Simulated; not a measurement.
# SnW2: from a guess to a relaxed structure, part 3 of 3

Aim: relax a trial structure of SnW2 and see where it ends.

DFT PBE, scalar-relativistic, plane waves, PAW. The steps go on from the part before.

### Step 5. The same system, input altered

File input.yaml:

```yaml
crystal:
  lattice:
    - [4.2739734304, 0.0, 0.0]
    - [0.0, 4.2739734304, 0.0]
    - [0.0, 0.0, 6.5848918216]
  atoms:
    - { symbol: Sn, position: [0.5, 0.0, 0.3256996345] }
    - { symbol: Sn, position: [0.0, 0.5, 0.6743003655] }
    - { symbol: W, position: [0.0, 0.0, 0.0] }
    - { symbol: W, position: [0.5, 0.5, 0.0] }
    - { symbol: W, position: [0.5, 0.0, 0.7627821003] }
    - { symbol: W, position: [0.0, 0.5, 0.2372178997] }
basis:
  ecutwfc: 420
kpoints:
  mp_grid: { grid: [1, 1, 1] }
hamiltonian:
  xc: pbe
scf:
  occupations: { method: gaussian, width: 0.1 }
  max_iter: 75
output:
  forces: true
  eigenvalues: true
  stress: true
```

Run with:

```bash
$ dft run input.yaml --threads 1 --pin off --max-ram 2560MiB --backend cpu --events-out ev --progress --plain --runs-dir out
```

The program printed (excerpt; [...] marks lines left out):

```text
Warning: RAYON_NUM_THREADS=1 ignored (pool sized by the plan → 1); use --threads N
[...]
Pseudopotentials: kind: paw
Pseudopotential: Sn, paw, valence charge 14, recommended cutoff 420 eV (normal), Sn.paw
Pseudopotential: W, paw, valence charge 14, recommended cutoff 420 eV (normal), W.paw
Functional definition: PBE
[...]
Crystal: 6 atoms, lattice volume = 120.285 Å³
[...]
  atom   2  Sn    -0.00000000     0.00000000    -2.07527192
  atom   3  W      0.00000000    -0.00000000    -0.00000000
  atom   4  W     -0.00000000    -0.00000000     0.00000000
  atom   5  W      0.00000000     0.00000000    -6.89161594
  atom   6  W      0.00000000     0.00000000     6.89161594
[...]
--- Stress (GPa, compression-positive) ---
       -0.458441       0.000000      -0.000000
        0.000000      -0.458441       0.000000
       -0.000000       0.000000      17.004932
  P = ⅓ Tr σ = 5.3627 GPa (53.627 kbar)
--- Band table (eV) ---
[...]
```

It took 1.1 s on 1 thread of Arm Neoverse V1, shared host; peak memory 0.29 GiB.

### Step 6. A look at that input

This run ends as converged. It gives a largest force of 6.9 eV/Å, far from the sound run.

Look at the input: kpoints.mp_grid.grid is [1, 1, 1]. One k-point can't sample the Brillouin zone of so small a cell.

The way back: set kpoints.mp_grid.grid to [10, 10, 6].

```tsv
run	ending	energy change	pressure (GPa)	gap (eV)	force (eV/Å)	cycles	time
step 4	converged	0	0.0	0.00	0.00	-	3.6 min
altered	converged	+1.00 eV/atom	5.4	0.54	6.89	9	1.1 s
```

Changing the k-point mesh moves the energy by +1.00 eV/atom, and the pressure goes from 0.0 to 5.4 GPa, a gap of 0.54 eV opens on the mesh and the largest force goes from 0.00 to 6.89 eV/Å. Sampling errors of the energy have no fixed sign. A gap read on a mesh depends on which points the mesh holds, and a coarse mesh shifts the density too.

### Step 7. Summary of results

What follows sums up all 3 parts. Changes of volume or cell count from the first structure of part 1.

| quantity | value |
| --- | --- |
| symmetry at the end (tolerance 0.05 Å) | space group P4/nmm (No. 129) |
| conventional cell | a = 4.274 Å, b = 4.274 Å, c = 6.585 Å, α = 90.00°, β = 90.00°, γ = 90.00° |
| volume | 20.05 Å³/atom |
| energy over the elements, grey Sn | +0.46 eV/atom |
| gap on the mesh | none (metal) |

In words: The space group P4/nmm (No. 129) is kept, and the volume per atom grows by 10.6 % from the first guess. The formation energy is positive, so the separate elements lie lower. No finished test with a distortion of lower symmetry is shown, so the end may be a saddle point. The runs treat W without spin-orbit coupling.
